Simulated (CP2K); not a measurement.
# C2H5BrSi (SMILES C=C[SiH2]Br): GFN1-xTB, part 2 of 2

CP2K 2026.2. The steps go on from the part before.

### 3 The distorted shape, same level

Input file gas.inp:

```
&GLOBAL
    PROJECT_NAME gas
    RUN_TYPE ENERGY_FORCE
    PRINT_LEVEL MEDIUM
&END GLOBAL

&FORCE_EVAL
    METHOD Quickstep
    &DFT
        &QS
            METHOD XTB
            EPS_DEFAULT 1.0E-10
            &XTB
                GFN_TYPE 1
                CHECK_ATOMIC_CHARGES F
            &END XTB
        &END QS
        &POISSON
            PERIODIC NONE
            POISSON_SOLVER ANALYTIC
        &END POISSON
        &SCF
            SCF_GUESS ATOMIC
            EPS_SCF 1.0E-07
            MAX_SCF 80
            ADDED_MOS 4
            &DIAGONALIZATION
                ALGORITHM STANDARD
            &END DIAGONALIZATION
            &MIXING
                METHOD BROYDEN_MIXING
                ALPHA 0.3
                NBUFFER 8
            &END MIXING
            &SMEAR ON
                METHOD FERMI_DIRAC
                ELECTRONIC_TEMPERATURE [K] 300
            &END SMEAR
        &END SCF
        &PRINT
            &MOMENTS
                PERIODIC F
                REFERENCE COM
                MAX_MOMENT 1
            &END MOMENTS
            &MO ON
                ENERGIES T
                OCCUPATION_NUMBERS T
                NDIGITS 6
                &EACH
                    QS_SCF 0
                &END EACH
                ADD_LAST NUMERIC
            &END MO
            &HIRSHFELD OFF
            &END HIRSHFELD
        &END PRINT
    &END DFT
    &SUBSYS
        &CELL
            ABC 11.8 13.2 11.1
            PERIODIC NONE
        &END CELL
        &COORD
            C      0.873340     1.470799    -0.951923
            C      1.732740     0.464399    -1.088423
            Si     1.420840    -1.190501    -0.327323
            Br     1.253440    -2.743901    -1.916623
            H     -0.054260     1.358899    -0.397323
            H      1.054540     2.449299    -1.387523
            H      2.644340     0.624099    -1.660723
            H      2.534140    -1.619101     0.552677
            H     -1.137400    -1.124500     1.170100
        &END COORD
        &TOPOLOGY
            &CENTER_COORDINATES
            &END CENTER_COORDINATES
        &END TOPOLOGY
    &END SUBSYS
    &PRINT
        &FORCES ON
        &END FORCES
    &END PRINT
&END FORCE_EVAL
```

The run is started by

```console
$ OMP_NUM_THREADS=1 cp2k.psmp gas.inp > gas.out
```

Output:

```text
CP2K| version string:                                       CP2K version 2026.2
 CP2K| Input file name                                                   gas.inp

 GLOBAL| Basis set file name                                           BASIS_SET
 GLOBAL| Potential file name                                           POTENTIAL
 GLOBAL| Coordinate file name                                      __STD_INPUT__
 GLOBAL| Method name                                                        CP2K
 GLOBAL| Project name                                                        gas
 GLOBAL| Run type                                                   ENERGY_FORCE
 GLOBAL| FFT library                                                       FFTW3
 GLOBAL| Diagonalization library                                       ScaLAPACK
 GLOBAL| Global print level                                               MEDIUM
 GLOBAL| Total number of message passing processes                             1
 GLOBAL| Number of threads for this process                                    1
 GLOBAL| CPU model name                                                  UNKNOWN

 CELL| Volume [angstrom^3]:                                          1728.936000
 CELL| Vector a [angstrom]:      11.800     0.000     0.000   |a| =    11.800000
 CELL| Vector b [angstrom]:       0.000    13.200     0.000   |b| =    13.200000
 CELL| Vector c [angstrom]:       0.000     0.000    11.100   |c| =    11.100000
 CELL| Angle (b,c), alpha [degree]:                                    90.000000
 CELL| Angle (a,c), beta  [degree]:                                    90.000000
 CELL| Angle (a,b), gamma [degree]:                                    90.000000
 CELL| Numerically orthorhombic:                                             YES
 CELL| Periodicity                                                          NONE

 GENERATE|  Preliminary Number of Bonds generated:                             0
 GENERATE|  Achieved consistency in connectivity generation.

 xTB| Parameter file                                             xTB1_parameters
 xTB| Basis expansion STO-NG                                                   6
 xTB| Basis expansion STO-NG for Hydrogen                                      4
 xTB| Repulsive pair potential accuracy                               0.1000E-09
 xTB| Repulsive enhancement factor                                      0.000000
 xTB| Halogen interaction potential                                            T
 xTB| Halogen interaction potential cutoff radius                         20.000
 xTB| Nonbonded interactions                                                   F
 xTB| vdW potential type:                                              DFTD3(BJ)
 xTB| D3 Dispersion: Parameter                                         dftd3.dat
 xTB| Huckel constants ks kp kd                        1.850     2.250     2.000
 xTB| Huckel constants ksp k2sh                                  2.080     2.850
 xTB| Mataga-Nishimoto exponent                                            2.000
 xTB| Repulsion potential exponent                                         1.500
 xTB| Coordination number scaling kcn(s) kcn(p) kc     0.006    -0.003    -0.005
 xTB| Electronegativity scaling                                           -0.007
 xTB| Halogen potential scaling kxr kx2                          1.300     0.440
 xTB| SCC mixer:                                                       AUTO
 xTB| tblite accuracy:                                                 1.000E+00
 xTB| tblite SCC mixer damping:                                            0.400
 xTB| tblite SCC mixer iterations:                                           250
 xTB| tblite SCC mixer memory:                                               250
 xTB| tblite SCC mixer solver:                                         GVD
 xTB| tblite SCC mixer omega0:                                         1.000E-02
 xTB| tblite SCC mixer min weight:                                     1.000E+00
 xTB| tblite SCC mixer max weight:                                     1.000E+05
 xTB| tblite SCC mixer weight factor:                                  1.000E-02

 vdW POTENTIAL|                                                   Pair Potential
 vdW POTENTIAL|          DFT-D3 (Version 3.1)
 vdW POTENTIAL|          Potential Form: S. Grimme et al, JCP 132: 154104 (2010)
 vdW POTENTIAL|          BJ Damping: S. Grimme et al, JCC 32: 1456 (2011)
 vdW POTENTIAL|          Cutoff Radius [Bohr]:                             15.00
 vdW POTENTIAL|          s6 Scaling Factor:                               1.0000
 vdW POTENTIAL|          a1 Damping Factor:                               0.6300
 vdW POTENTIAL|          s8 Scaling Factor:                               2.4000
 vdW POTENTIAL|          a2 Damping Factor:                               5.0000
 vdW POTENTIAL|          Cutoff for CN calculation:                   0.1000E-05

 ATOMIC KIND INFORMATION

  1. Atomic kind: C                                     Number of atoms:       2

     Orbital Basis Set                                             Carbon_STO-6G

       Number of orbital shell sets:                                           2
       Number of orbital shells:                                               2
       Number of primitive Cartesian functions:                               12
       Number of Cartesian basis functions:                                    4
       Number of spherical basis functions:                                    4
       Norm type:                                                              2

[... 121 lines left out ...]
  Step     Update method      Time    Convergence         Total energy    Change
[... 78 lines left out ...]
  *** SCF run converged in    76 steps ***

  Core Hamiltonian energy:                                    -12.67845139118390
  Repulsive potential energy:                                   0.13833072311004
  Electronic energy:                                            0.00622789997511
  DFTB3 3rd order energy:                                       0.00153550232269
  Dispersion energy:                                           -0.00357338763491
  Correction for halogen bonding:                               0.00000000000000
  Electronic entropic energy:                                  -0.00000000000000
  Fermi energy:                                                -0.33007977914010

  Total energy:                                               -12.53593065341098
  Total energy (extrapolated to T->0):                        -12.53593065341098

 MULLIKEN POPULATION ANALYSIS

  # Atom   Element   Kind        Atomic population                    Net charge
       1     C          1                 4.018892                     -0.018892
       2     C          1                 4.100060                     -0.100060
       3     Si         2                 3.684699                      0.315301
[... 5 lines of this table left out ...]
       9     H          4                 1.192755                     -0.192755
 # Total charge                          24.000000                      0.000000

 TB_DIPOLE| Dipole type                                             non-periodic
 TB_DIPOLE| Ref. Point [Bohr]      12.15840927       9.61036123       8.59308298
 TB_DIPOLE| Moment [a.u.]           0.79203675       0.28838526      -0.44574558
 TB_DIPOLE| Moment [Debye]          2.01315641       0.73300216      -1.13297214
 TB_DIPOLE| Derivative [a.u.]       0.00000000       0.00000000       0.00000000

 MO| EIGENVALUES AND OCCUPATION NUMBERS
 MO|
 MO|  Index      Eigenvalue [a.u.]        Eigenvalue [eV]             Occupation
 MO|      1              -0.723174             -19.678560               2.000000
 MO|      2              -0.649442             -17.672223               2.000000
 MO|      3              -0.611717             -16.645661               2.000000
[... 12 lines of this table left out ...]
 MO|     16              -0.181899              -4.949724               0.000000
 MO| Sum:                                                              24.000000
 MO| E(Fermi):           -0.330080 a.u.         -8.981928 eV
 MO| Band gap:            0.072837 a.u.          1.981992 eV

 ENERGY| Total FORCE_EVAL ( QS ) energy [hartree]            -12.535930648891396

 FORCES| Atomic forces [hartree/bohr]
 FORCES|   Atom     x               y               z               |f|
 FORCES|      1 -2.99081936E-03  1.01206325E-02 -1.99171620E-03   1.07396060E-02
 FORCES|      2 -1.23645912E-03  7.33775378E-04  2.80162248E-03   3.14902302E-03
 FORCES|      3 -2.41077865E-02 -1.42860160E-02  2.59421145E-02   3.81872875E-02
[... 6 lines of this table left out ...]
 FORCES| Sum    -1.04083409E-16  5.10794749E-16  4.16333634E-17
 FORCES| Total atomic force                                       5.22951210E-16

 MEMORY| Estimated peak process memory [MiB]                                 152

 -------------------------------------------------------------------------------
 ----                             MULTIGRID INFO                            ----
 -------------------------------------------------------------------------------
 total grid count     :          4160              cutoff [a.u.]            1.00

 -------------------------------------------------------------------------------
 -                                                                             -
 -                                T I M I N G                                  -
 -                                                                             -
 -------------------------------------------------------------------------------
 SUBROUTINE                       CALLS  ASD         SELF TIME        TOTAL TIME
                                MAXIMUM       AVERAGE  MAXIMUM  AVERAGE  MAXIMUM
 CP2K                                 1  1.0    0.004    0.004    0.203    0.203
 qs_forces                            1  2.0    0.000    0.000    0.120    0.120
 qs_energies                          1  3.0    0.000    0.000    0.118    0.118
 scf_env_do_scf                       1  4.0    0.000    0.000    0.114    0.114
 scf_env_do_scf_inner_loop           76  5.0    0.005    0.005    0.113    0.113
 qs_scf_new_mos                      76  6.0    0.001    0.001    0.085    0.085
 qs_init_subsys                       1  2.0    0.002    0.002    0.078    0.078
 qs_dispersion_pairpot_init           1  3.0    0.068    0.068    0.068    0.068
 cp_dbcsr_plus_fm_fm_t               78  8.0    0.001    0.001    0.049    0.049
 calculate_dm_sparse                 77  7.0    0.000    0.000    0.049    0.049
 dbcsr_multiply_generic              78  9.0    0.002    0.002    0.037    0.037
 eigensolver                         77  7.0    0.005    0.005    0.022    0.022
 make_m2s                           156 10.0    0.001    0.001    0.018    0.018
 qs_ks_update_qs_env                 76  6.0    0.000    0.000    0.017    0.017
 rebuild_ks_matrix                   77  7.0    0.000    0.000    0.015    0.015
 -------------------------------------------------------------------------------

 -------------------------------------------------------------------------------
```

Run time: 0.46 s. Hardware: 1 thread of Arm Neoverse V1, shared host.

### 4 Summary of results

This closing draws on all 2 parts.

At GFN1-xTB:

| quantity | value |
| --- | --- |
| first shape: total energy | -12.68343 Eh |
| first shape: dipole moment (from atomic charges alone) | 0.61 D |
| first shape: HOMO energy | -11.81 eV |
| first shape: LUMO energy | -7.35 eV |
| first shape: HOMO–LUMO gap | 4.45 eV |
| first shape: dispersion energy | -8.64 kJ/mol |
| first shape: largest force on an atom | 1.138 eV/Å |
| distorted shape: total energy | -12.53593 Eh |
| distorted shape: dipole moment (from atomic charges alone) | 2.42 D |
| distorted shape: HOMO energy | -10.07 eV |
| distorted shape: LUMO energy | -8.09 eV |
| distorted shape: HOMO–LUMO gap | 1.98 eV |
| distorted shape: dispersion energy | -9.38 kJ/mol |
| distorted shape: largest force on an atom | 2.321 eV/Å |
| energy change with the Si3–H9 bond stretched from 1.482 to 2.965 Å | 4.014 eV |

**Reading.** One bond (distorted shape) is far stretched, which a spin-restricted single reference describes badly. With the Si3–H9 bond stretched from 1.482 to 2.965 Å the energy rises by 4.01 eV (387 kJ/mol). The first shape isn't relaxed at this level, so the change isn't measured from a minimum. A restricted reference can't describe the breaking bond well at this length. The largest force (first shape) is 1.14 eV/Å: the shape isn't a stationary point for this species at this level. The dipole (first shape) comes from point charges on the atoms alone, without atomic dipoles, so it is partial. The dipole (distorted shape) comes from point charges on the atoms alone, without atomic dipoles, so it is partial.
